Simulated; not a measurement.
# InBi2B: how the settings move a single-point run, part 2 of 2

Aim: see which settings change the result for InBi2B, by how much, and at what cost. The cell is built on a prototype (ordering on zincblende) and needn't be the phase found in nature.

Reference level DFT, PBE, plane waves, PAW.

**6. Changing settings: ecutwfc 250**

File input.yaml:

```yaml
crystal:
  lattice:
    - [2.1345902575, 1.2324062598, 7.4173014321]
    - [-2.1345902575, 1.2324062598, 7.4173014321]
    - [0.0, -2.4648125195, 7.4173014321]
  atoms:
    - { symbol: B, position: [0.9989194206, -0.0010805794, -0.0010805794] }
    - { symbol: In, position: [0.4951355303, 0.4951355303, 0.4951355303] }
    - { symbol: Bi, position: [0.3637880814, 0.3637880814, 0.3637880814] }
    - { symbol: Bi, position: [0.8921569676, 0.8921569676, 0.8921569676] }
kpoints:
  mp_grid: { grid: [6, 6, 6] }
hamiltonian:
  xc: pbe
scf:
  occupations: { method: fermi_dirac, width: 0.02 }
  n_extra_bands: 5
output:
  forces: true
  stress: true
  eigenvalues: true
basis:
  ecutwfc: 250
```

Command:

```console
> dft run input.yaml --threads 4 --pin off --max-ram 3686MiB --backend cpu --events-out ev --progress --plain --runs-dir out
```

Output, shortened:

```text
Warning: basis.ecutwfc = 250 eV is below the records' recommended 420 eV, and the density's cutoff is lower with it unless basis.ecutrho_ratio is high enough to keep the records' density cutoff: compare with a run at a higher cutoff
Warning: RAYON_NUM_THREADS=4 ignored (pool sized by the plan → 4); use --threads N
[...]
scf.n_extra_bands = 5 over 23 filled bands (N_el = 46.0): the run solves 28 bands
[...]
Pseudopotentials: kind: paw
Pseudopotential: B, paw, valence charge 3, recommended cutoff 420 eV (normal), B.paw
Pseudopotential: In, paw, valence charge 13, recommended cutoff 420 eV (normal), In.paw
Pseudopotential: Bi, paw, valence charge 15, recommended cutoff 420 eV (normal), Bi.paw
Functional definition: PBE
[...]
Crystal: 4 atoms, lattice volume = 117.075 Å³
Basis set: ecut = 250 eV, 1063 PW (Γ), FFT grids on a1−a3, a2−a3, a3, exchange–correlation on 48×48×90 points (8 copies of the dense FFT grid, shifted against one another)
[...]
Symmetry: 6 space group operations
Space group: R3m (ITA 160), of the structure as read, at distance tolerance 4.9e-5 Å
k-points: 32 of 216 (time reversal used)
[...]
SCF iter   1: F=—  HF=-30541.132212 eV  |F-HF|=—  |Δ(HF+E_count)|=         —  Δρ=1.50e-2  dr2=1.09e-1  ethr=1.77e-3  ⟨swp⟩=6.1  Hψ=3765  notcnv=0
[...]
SCF iter   8: F=-30541.091246 eV  HF=-30541.091246 eV  |F-HF|=1.83e-9  |Δ(HF+E_count)|=   6.22e-8  Δρ=2.04e-6  dr2=7.02e-9  ethr=2.17e-10  ⟨swp⟩=3.0  Hψ=3924  notcnv=0
[...]
SCF converged after 8 iterations
Free energy (F): -30541.091246 eV
[...]
E sigma→0 (E₀):  -30541.090018 eV
Entropy (-TS):   -0.002456 eV (-0.614 meV/atom)
Fermi energy:    8.673669 eV
[...]
--- Forces (eV/Å), atoms counted from 1 ---
  atom   1  B      0.00000000     0.00000000     0.01874734
  atom   2  In     0.00000000    -0.00000000    -0.26992108
  atom   3  Bi     0.00000000    -0.00000000    -0.16179828
  atom   4  Bi     0.00000000     0.00000000     0.41297603
[...]
--- Stress (GPa, compression-positive) ---
        1.862102       0.000000       0.000000
       -0.000000       1.862102       0.000000
        0.000000       0.000000       2.933190
  P = ⅓ Tr σ = 2.2191 GPa (22.191 kbar)
--- Band table (eV; the first three rows and the last of 32) ---
[...]
```

Run time: 2.8 s. Hardware: 4 threads of Arm Neoverse N1, shared host; peak memory 0.34 GiB.

Changing the cutoff moves the energy by +824.9 meV/atom, and the pressure goes from 1.3 to 2.2 GPa and the largest force goes from 0.28 to 0.41 eV/Å. The lower cutoff gives the higher energy: the smaller basis describes the state less well. The log warns that the cutoff is under what these potentials recommend, so the shift is basis error.

**7. Changing settings: ecutwfc 500**

File input.yaml:

```yaml
crystal:
  lattice:
    - [2.1345902575, 1.2324062598, 7.4173014321]
    - [-2.1345902575, 1.2324062598, 7.4173014321]
    - [0.0, -2.4648125195, 7.4173014321]
  atoms:
    - { symbol: B, position: [0.9989194206, -0.0010805794, -0.0010805794] }
    - { symbol: In, position: [0.4951355303, 0.4951355303, 0.4951355303] }
    - { symbol: Bi, position: [0.3637880814, 0.3637880814, 0.3637880814] }
    - { symbol: Bi, position: [0.8921569676, 0.8921569676, 0.8921569676] }
kpoints:
  mp_grid: { grid: [6, 6, 6] }
hamiltonian:
  xc: pbe
scf:
  occupations: { method: fermi_dirac, width: 0.02 }
  n_extra_bands: 5
output:
  forces: true
  stress: true
  eigenvalues: true
basis:
  ecutwfc: 500
```

Command:

```console
> dft run input.yaml --threads 4 --pin off --max-ram 3686MiB --backend cpu --events-out ev --progress --plain --runs-dir out
```

Output, shortened:

```text
Warning: RAYON_NUM_THREADS=4 ignored (pool sized by the plan → 4); use --threads N
[...]
scf.n_extra_bands = 5 over 23 filled bands (N_el = 46.0): the run solves 28 bands
[...]
[... 5 set-up lines as earlier in the session ...]
[...]
Crystal: 4 atoms, lattice volume = 117.075 Å³
Basis set: ecut = 500 eV, 2991 PW (Γ), FFT grids on a1−a3, a2−a3, a3, exchange–correlation on 64×64×120 points (8 copies of the dense FFT grid, shifted against one another)
Bands: 28, of which v1, the nominal top of the filled ones, is band 23 counted from 1 (22 counted from 0)
[... 1 set-up line as earlier in the session ...]
[...]
SCF iter   1: F=—  HF=-30544.397393 eV  |F-HF|=—  |Δ(HF+E_count)|=         —  Δρ=2.10e-3  dr2=1.38e-2  ethr=1.77e-3  ⟨swp⟩=6.4  Hψ=4176  notcnv=0
[...]
SCF iter   7: F=-30544.396112 eV  HF=-30544.396112 eV  |F-HF|=1.40e-8  |Δ(HF+E_count)|=   1.70e-8  Δρ=3.96e-6  dr2=3.55e-8  ethr=2.17e-10  ⟨swp⟩=6.3  Hψ=4377  notcnv=0
[...]
SCF converged after 7 iterations
Free energy (F): -30544.396112 eV
[...]
E sigma→0 (E₀):  -30544.394668 eV
Entropy (-TS):   -0.002888 eV (-0.722 meV/atom)
Fermi energy:    8.636442 eV
[...]
--- Forces (eV/Å), atoms counted from 1 ---
  atom   1  B      0.00000000     0.00000000     0.02896384
  atom   2  In     0.00000000    -0.00000000    -0.18527139
  atom   3  Bi     0.00000000    -0.00000000    -0.12621843
  atom   4  Bi    -0.00000000     0.00000000     0.28254835
[...]
--- Stress (GPa, compression-positive) ---
        1.124935       0.000000       0.000000
        0.000000       1.124935       0.000000
        0.000000       0.000000       1.763050
  P = ⅓ Tr σ = 1.3376 GPa (13.376 kbar)
--- Band table (eV; the first three rows and the last of 32) ---
[...]
```

Run time: 6.8 s. Hardware: 4 threads of Arm Neoverse N1, shared host; peak memory 0.46 GiB.

Changing the cutoff moves the energy by -1.3 meV/atom. More plane waves (500 against 420 eV) lower the energy, so the reference carries about that much basis error.

**8. A further run, with the input changed**

File input.yaml:

```yaml
crystal:
  lattice:
    - [2.1345902575, 1.2324062598, 7.4173014321]
    - [-2.1345902575, 1.2324062598, 7.4173014321]
    - [0.0, -2.4648125195, 7.4173014321]
  atoms:
    - { symbol: B, position: [0.9989194206, -0.0010805794, -0.0010805794] }
    - { symbol: In, position: [0.4951355303, 0.4951355303, 0.4951355303] }
    - { symbol: Bi, position: [0.3637880814, 0.3637880814, 0.3637880814] }
    - { symbol: Bi, position: [0.8921569676, 0.8921569676, 0.8921569676] }
kpoints:
  mp_grid: { grid: [6, 6, 6] }
hamiltonian:
  xc: pbe
scf:
  occupations: { method: fixed }
  n_extra_bands: 5
output:
  forces: true
  stress: true
  eigenvalues: true
```

Command:

```console
> dft run input.yaml --threads 4 --pin off --max-ram 3686MiB --backend cpu --events-out ev --progress --plain --runs-dir out
```

Output, shortened:

```text
Warning: RAYON_NUM_THREADS=4 ignored (pool sized by the plan → 4); use --threads N
[...]
scf.n_extra_bands = 5 over 23 filled bands (N_el = 46.0): the run solves 28 bands
[...]
[... 5 set-up lines as earlier in the session ...]
[...]
Crystal: 4 atoms, lattice volume = 117.075 Å³
Basis set: ecut = 420 eV, 2269 PW (Γ), FFT grids on a1−a3, a2−a3, a3, exchange–correlation on 60×60×108 points (8 copies of the dense FFT grid, shifted against one another)
Bands: 28, of which v1, the nominal top of the filled ones, is band 23 counted from 1 (22 counted from 0)
[... 2 set-up lines as earlier in the session ...]
k-points: 32 of 216 (time reversal used)
[...]
SCF iter   1: F=—  HF=-30544.321316 eV  |F-HF|=—  |Δ(HF+E_count)|=         —  Δρ=3.30e-3  dr2=6.22e-2  ethr=1.77e-3  ⟨swp⟩=5.0  Hψ=3472  notcnv=0  defer=98
[...]
SCF iter   8: F=-30544.309808 eV  HF=-30544.309809 eV  |F-HF|=2.55e-8  |Δ(HF+E_count)|=   3.05e-8  Δρ=3.20e-6  dr2=4.81e-8  ethr=2.17e-10  ⟨swp⟩=11.3  Hψ=4749  notcnv=0
WARN: a fill by count may have filled part of one level: at k-index 13 the highest filled band, 9.207599 eV, and the lowest empty band, 9.207599 eV, stand 1.776e-15 eV apart, within the solve's uncertainty, 3.162e-4 eV. If they are one level, whatever splits it, however little, can move [...]
SCF converged after 8 iterations
Free energy (F): -30544.309808 eV
[...]
E sigma→0 (E₀):  -30544.309808 eV
Fermi energy:    9.207599 eV
[...]
--- Forces (eV/Å), atoms counted from 1 ---
  atom   1  B      0.00000000     0.00000000     0.13034937
  atom   2  In     0.00000000    -0.00000000    -0.02838727
  atom   3  Bi     0.00000000    -0.00000000    -0.15804347
  atom   4  Bi     0.00000000     0.00000000     0.05601703
[...]
--- Stress (GPa, compression-positive) ---
        1.476619       0.000000       0.000000
        0.000000       1.476619      -0.000000
        0.000000      -0.000000       0.877898
  P = ⅓ Tr σ = 1.2770 GPa (12.770 kbar)
--- Band table (eV; the first three rows and the last of 32) ---
[...]
```

It took 5.8 s on 4 threads of Arm Neoverse N1, shared host; peak memory 0.43 GiB.

**9. Can this result be trusted?**

The program finished normally, with warnings (band overlap at count, metallic iterate, unresolved pair at count). Its log warns: «a fill by count may have filled part of one level: at k-index 13 the highest filled band, 9.207599 eV, and the lowest empty band, 9.207599 eV, stand 1.776e-15 eV apart ...»

In the input, scf.occupations.method is fixed; scf.occupations.width is missing. What could go wrong: fixed occupations where they can't hold. The run converged, but that does not make its result sound.

The way back: set scf.occupations.method to fermi_dirac and scf.occupations.width to 0.02.

Changing the smearing moves the energy by +19.9 meV/atom (σ→0 values), and the largest force goes from 0.28 to 0.16 eV/Å.

**10. All runs together**

The summary covers parts 1 to 2.

```
                                                   run     ending         energy change  pressure (GPa)  gap (eV)  force (eV/Å)  cycles   time
                                             reference  converged                     0             1.3      0.00          0.28       7  7.2 s
                              1: dr2_threshold 1.0e-12  converged          0.0 meV/atom             1.3      0.00          0.28      12  6.5 s
2: occupations.method gaussian, occupations.width 0.05  converged    0.0 meV/atom (σ→0)             1.3      0.00          0.28       7    5 s
                          3: mp_grid.shift [0, 0, 0.5]  converged         -2.8 meV/atom             1.3      0.00          0.25       6  9.2 s
                                        4: ecutwfc 250  converged       +824.9 meV/atom             2.2      0.00          0.41       8  2.8 s
                                        5: ecutwfc 500  converged         -1.3 meV/atom             1.3      0.00          0.28       7  6.8 s
           6: occupations.method fixed, width left out  converged  +19.9 meV/atom (σ→0)             1.3      0.00          0.16       8  5.8 s
```

Times don't compare one to one where runs were asked for different outputs or read a saved state (see the inputs); cycles may leave out searches for a lower state.

Residual by cycle in the longest SCF loop of each run; runs are numbered as in the table. The quantity is the density residual dr2, in eV.

```
cycle  reference    run 1    run 2    run 3   run 4    run 5   run 6
    1     0.0138   0.0138   0.0137   0.0274   0.109   0.0138  0.0622
    2     0.0029  0.00291  0.00288  0.00727  0.0563  0.00304  0.0199
    3     8.3e-4   8.3e-4   8.3e-4  0.00145  7.1e-4   8.5e-4  8.8e-4
    4     1.1e-4   1.1e-4   1.4e-4   2.6e-5  1.0e-4   1.2e-4  8.6e-5
    5     1.1e-5   1.1e-5   1.5e-5   1.3e-6  2.1e-5   1.3e-5  1.1e-5
    6     7.6e-7   7.6e-7   7.7e-7   9.5e-8  8.1e-7   7.2e-7  1.6e-6
    7     3.6e-8   3.7e-8   3.3e-8        -  3.1e-7   3.6e-8  2.8e-7
    8          -   2.4e-9        -        -  7.0e-9        -  4.8e-8
    9          -  2.8e-10        -        -       -        -       -
   10          -  1.4e-11        -        -       -        -       -
   11          -  1.0e-12        -        -       -        -       -
   12          -  6.4e-14        -        -       -        -       -
```

Run 6 forced a fixed filling on bands that overlap, as the log warns, so it is not on the ground state. Run 4 ran under the cutoff that the potentials recommend, as the log warns, so basis error is mixed into its values, and swamps them where the cutoff is far short. Of the variants the dearest is «mp_grid.shift [0, 0, 0.5]» (9.2 s), the cheapest «ecutwfc 250» (2.8 s), on a shared host.
